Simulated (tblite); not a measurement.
# C2H4OSe (SMILES CC(O)=[Se]) at 3 levels

Wanted: a comparison of 3 runs (GFN2-xTB, GFN1-xTB, IPEA1-xTB) of C2H4OSe. 

The results are computed with tblite 0.8.0.

24 further runs of the same task are left out: 24 set aside as unsound or not needed.

### Step 1. The system as given

The species is C2H4OSe (8 atoms), meant as a singlet with charge 0. SMILES: `CC(O)=[Se]`. One bond was lengthened or shortened from a relaxed shape.

Bond lengths: C1–C2 1.490 Å, C2–O3 1.331 Å, C2–Se4 1.765 Å, C1–H5 1.092 Å, C1–H6 1.092 Å, C1–H7 1.086 Å, O3–H8 1.114 Å. Angles: C1–C2–O3 117.3°, C1–C2–Se4 124.1°, O3–C2–Se4 118.6°, C2–C1–H5 110.2°, C2–C1–H6 110.3°, C2–C1–H7 110.3°, C2–O3–H8 112.8°, H5–C1–H6 108.1°, H5–C1–H7 108.9°, H6–C1–H7 108.9°.

### Step 2. Energy and forces at GFN2-xTB (run 1)

molecule.xyz

```xyz
8

C      0.033763     0.775649    -0.041779
C     -0.076607    -0.610351    -0.578439
O     -0.053677    -1.608651     0.301951
Se    -0.233407    -0.999141    -2.293159
H      0.974713     0.897209     0.499121
H     -0.785127     0.979239     0.651401
H     -0.002607     1.497689    -0.852059
H      0.049100    -1.254770     1.353130
```

calc.py

```python
# GFN2-xTB energy and gradient with ASE
import json
import numpy as np
from ase.io import read
from tblite.ase import TBLite
from ase.units import Debye

atoms = read("molecule.xyz")
start = atoms.get_positions()

atoms.calc = TBLite(method="GFN2-xTB", accuracy=0.1, verbosity=0)
print(f"Potential energy: {atoms.get_potential_energy():.6f} eV")
print(f"Dipole: {np.linalg.norm(atoms.get_dipole_moment()) / Debye:.4f} D")
print("Charges:", np.round(atoms.get_charges(), 4))
print("Forces (eV/angstrom):")
for a, F in zip(atoms, atoms.get_forces()):
    print(f"{a.symbol:<2} {F[0]:11.6f} {F[1]:11.6f} {F[2]:11.6f}")
json.dump(dict(energy=atoms.get_potential_energy(), forces=atoms.get_forces().tolist(), dipole=atoms.get_dipole_moment().tolist(), charges=atoms.get_charges().tolist(),
               symbols=atoms.get_chemical_symbols(), start=start.tolist(), final=atoms.positions.tolist()), open("results.json", "w"))
```

Started as:

```console
$ python calc.py
```

Log:

```text
Potential energy: -368.210094 eV
Dipole: 5.9089 D
Charges: [-0.13    0.2033 -0.3166 -0.2761  0.0658  0.0655  0.0816  0.3064]
Forces (eV/angstrom):
C    -0.000171    0.007728   -0.026533
C     0.023234   -0.194494    0.417304
O     0.297840    1.289444    2.872858
Se   -0.002605   -0.046698   -0.001351
H     0.000466   -0.011322   -0.005910
H    -0.004326   -0.012226   -0.004032
H     0.001491    0.013862   -0.003236
H    -0.315928   -1.046294   -3.249100
```

Wall time 1.5 s (1 thread of Intel Xeon at 2.50GHz (Skylake/Cascade Lake), shared host).

### Step 3. Energy and gradient at GFN1-xTB (run 2)

xtb_job.py

```python
import json
import numpy as np
from tblite.interface import Calculator

symbols = ["C", "C", "O", "Se", "H", "H", "H", "H"]
numbers = np.array([6, 6, 8, 34, 1, 1, 1, 1])
positions = np.array([
    [0.033763, 0.775649, -0.041779],
    [-0.076607, -0.610351, -0.578439],
    [-0.053677, -1.608651, 0.301951],
    [-0.233407, -0.999141, -2.293159],
    [0.974713, 0.897209, 0.499121],
    [-0.785127, 0.979239, 0.651401],
    [-0.002607, 1.497689, -0.852059],
    [0.049100, -1.254770, 1.353130],
]) / 0.529177210903  # angstrom to bohr

calculator = Calculator("GFN1-xTB", numbers, positions, charge=0, uhf=0)
calculator.set("accuracy", 0.1)
res = calculator.singlepoint()

print(f"total energy: {res.get('energy') * 627.5095:.8f} kcal/mol")
eps = np.atleast_2d(res.get("orbital-energies")) * 27.211386
occ = np.atleast_2d(res.get("orbital-occupations"))
filled = occ.sum(axis=0) if eps.shape[0] == 1 else occ[0]
homo = np.nonzero(filled > 0.5)[0].max()
print("  MO   occupation   energy/eV")
for i in range(max(0, homo - 4), min(eps.shape[1], homo + 5)):
    print(f"{i + 1:4d} {filled[i]:10.4f} {eps[0, i]:12.4f}")
mu = res.get("dipole") * 2.541746
print(f"Dipole moment: {np.linalg.norm(mu):.4f} D, components " + " ".join(f"{c:.4f}" for c in mu))
q = res.get("charges")
g = res.get("gradient")
print("atom     charge      dE/dx        dE/dy        dE/dz   (Eh/bohr)")
for i, s in enumerate(symbols):
    print(f"{s:<2}{i + 1:<3} {q[i]:9.4f} {g[i, 0]:12.7f} {g[i, 1]:12.7f} {g[i, 2]:12.7f}")
print(f"gradient norm {np.linalg.norm(g):.6f} Eh/bohr")
out = {k: np.asarray(res.get(k)).tolist() for k in ("energy", "gradient", "charges", "dipole", "orbital-energies", "orbital-occupations")}
out.update(symbols=symbols, positions=(positions * 0.529177210903).tolist())
json.dump(out, open("results.json", "w"))
```

Started as:

```console
$ python xtb_job.py
```

Log:

```text
------------------------------------------------------------
  cycle        total energy    energy error   density error
------------------------------------------------------------
      1     -14.25000760333  -1.4351192E+01   5.6328008E-01
      2     -14.30648081618  -5.6473213E-02   3.7833849E-01
      3     -14.30960960139  -3.1287852E-03   2.4069449E-01
      4     -14.37820125839  -6.8591657E-02   6.2852792E-02
      5     -14.38038245312  -2.1811947E-03   5.9535233E-03
      6     -14.38040871350  -2.6260382E-05   5.0114790E-03
      7     -14.38045331319  -4.4599686E-05   1.2303613E-03
      8     -14.38045553114  -2.2179558E-06   2.1042687E-04
      9     -14.38045556624  -3.5097454E-08   3.3525440E-05
     10     -14.38045556410   2.1396040E-09   4.6403538E-05
     11     -14.38045556811  -4.0149857E-09   1.0828704E-06
------------------------------------------------------------

 total:                                   0.009 sec
total energy: -9023.87248332 kcal/mol
  MO   occupation   energy/eV
   8     2.0000     -14.4263
   9     2.0000     -14.0322
  10     2.0000     -12.5067
  11     2.0000     -10.5114
  12     2.0000      -9.5527
  13     0.0000      -7.3326
  14     0.0000      -4.7184
  15     0.0000      -3.6028
  16     0.0000      -3.4112
Dipole moment: 4.0334 D, components 0.3805 2.2347 3.3362
atom     charge      dE/dx        dE/dy        dE/dz   (Eh/bohr)
C 1     -0.1261   -0.0004825   -0.0015762   -0.0044340
C 2      0.2619    0.0014916    0.0025156    0.0167803
O 3     -0.4798   -0.0079689   -0.0217368   -0.0847774
Se4     -0.1139   -0.0000467   -0.0026595    0.0009094
H 5      0.0424   -0.0003367   -0.0004909   -0.0009103
H 6      0.0423    0.0001757   -0.0005018   -0.0009863
H 7      0.0387    0.0000729   -0.0000130    0.0010190
H 8      0.3345    0.0070946    0.0244627    0.0723994
gradient norm 0.118057 Eh/bohr
```

It took 0.39 s on 1 thread of Intel Xeon at 2.50GHz (Skylake/Cascade Lake), shared host.

### Step 4. Energy and gradient at IPEA1-xTB (run 3)

job.py

```python
import json
import numpy as np
from tblite.interface import Calculator

symbols = ["C", "C", "O", "Se", "H", "H", "H", "H"]
numbers = np.array([6, 6, 8, 34, 1, 1, 1, 1])
positions = np.array([
    [0.033763, 0.775649, -0.041779],
    [-0.076607, -0.610351, -0.578439],
    [-0.053677, -1.608651, 0.301951],
    [-0.233407, -0.999141, -2.293159],
    [0.974713, 0.897209, 0.499121],
    [-0.785127, 0.979239, 0.651401],
    [-0.002607, 1.497689, -0.852059],
    [0.049100, -1.254770, 1.353130],
]) / 0.5291772  # angstrom to bohr

tb = Calculator("IPEA1-xTB", numbers, positions, charge=0, uhf=0)
tb.set("verbosity", 0)
tb.set("accuracy", 0.1)
tb.add("spin-polarization", 1.0)
wfn = tb.singlepoint()

print(f"Energy: {wfn.get('energy') * 627.5095:.8f} kcal/mol")
eps = np.atleast_2d(wfn.get("orbital-energies")) * 27.211386
occ = np.atleast_2d(wfn.get("orbital-occupations"))
filled = occ.sum(axis=0) if eps.shape[0] == 1 else occ[0]
homo = np.nonzero(filled > 0.5)[0].max()
print(f"HOMO {eps[0, homo]:.4f} eV")
if homo + 1 < eps.shape[1]:
    print(f"LUMO {eps[0, homo + 1]:.4f} eV, gap {eps[0, homo + 1] - eps[0, homo]:.4f} eV")
mu = wfn.get("dipole") * 2.541746
print(f"|mu|: {np.linalg.norm(mu):.4f} D, components " + " ".join(f"{c:.4f}" for c in mu))
q = wfn.get("charges")
g = wfn.get("gradient")
print("atom     charge      dE/dx        dE/dy        dE/dz   (Eh/bohr)")
for i, s in enumerate(symbols):
    print(f"{s:<2}{i + 1:<3} {q[i]:9.4f} {g[i, 0]:12.7f} {g[i, 1]:12.7f} {g[i, 2]:12.7f}")
print(f"gradient norm {np.linalg.norm(g):.6f} Eh/bohr")
out = {k: np.asarray(wfn.get(k)).tolist() for k in ("energy", "gradient", "charges", "dipole", "orbital-energies", "orbital-occupations")}
out.update(symbols=symbols, positions=(positions * 0.529177210903).tolist())
json.dump(out, open("results.json", "w"))
```

Started as:

```console
$ python job.py
```

Log:

```text
Energy: -9586.20041717 kcal/mol
HOMO -10.5917 eV
LUMO -7.4148 eV, gap 3.1769 eV
|mu|: 5.6326 D, components 0.5294 2.5809 4.9785
atom     charge      dE/dx        dE/dy        dE/dz   (Eh/bohr)
C 1     -0.0621    0.0004536    0.0045974    0.0032894
C 2      0.1400   -0.0029492    0.0204656   -0.0488956
O 3     -0.2442   -0.0077915   -0.0629572   -0.0575685
Se4     -0.2244    0.0010417    0.0074112    0.0084528
H 5      0.0547   -0.0000525    0.0000328   -0.0011677
H 6      0.0545   -0.0001073    0.0000358   -0.0012110
H 7      0.0512    0.0000529   -0.0019891    0.0018385
H 8      0.2303    0.0093523    0.0324034    0.0952620
gradient norm 0.143314 Eh/bohr
```

Run time: 0.31 s. Hardware: 1 thread of Intel Xeon at 2.50GHz (Skylake/Cascade Lake), shared host.

### Step 5. Overview of the runs

```csv
run,level,spin polarization,energy (Eh),dipole moment (D),largest force (eV/Å),wall time
1,GFN2-xTB,–,-13.531471,5.91,3.428,1.5 s
2,GFN1-xTB,–,-14.380456,4.03,4.519,0.39 s
3,IPEA1-xTB,1,-15.276582,5.63,5.197,0.31 s
```

### Step 6. Summary of results

```
                       quantity         value
            run 3: total energy  -15.27658 Eh
           run 3: dipole moment        5.63 D
             run 3: HOMO energy     -10.59 eV
             run 3: LUMO energy      -7.41 eV
           run 3: HOMO–LUMO gap       3.18 eV
run 3: largest force on an atom    5.197 eV/Å
```

What this shows: The dipole moment (its size) runs from 4.03 D (GFN1-xTB) to 5.91 D (GFN2-xTB). Force-field and semi-empirical energies have zeros of their own, so their totals don't compare. All runs together took 2.2 s, the longest 1.5 s.
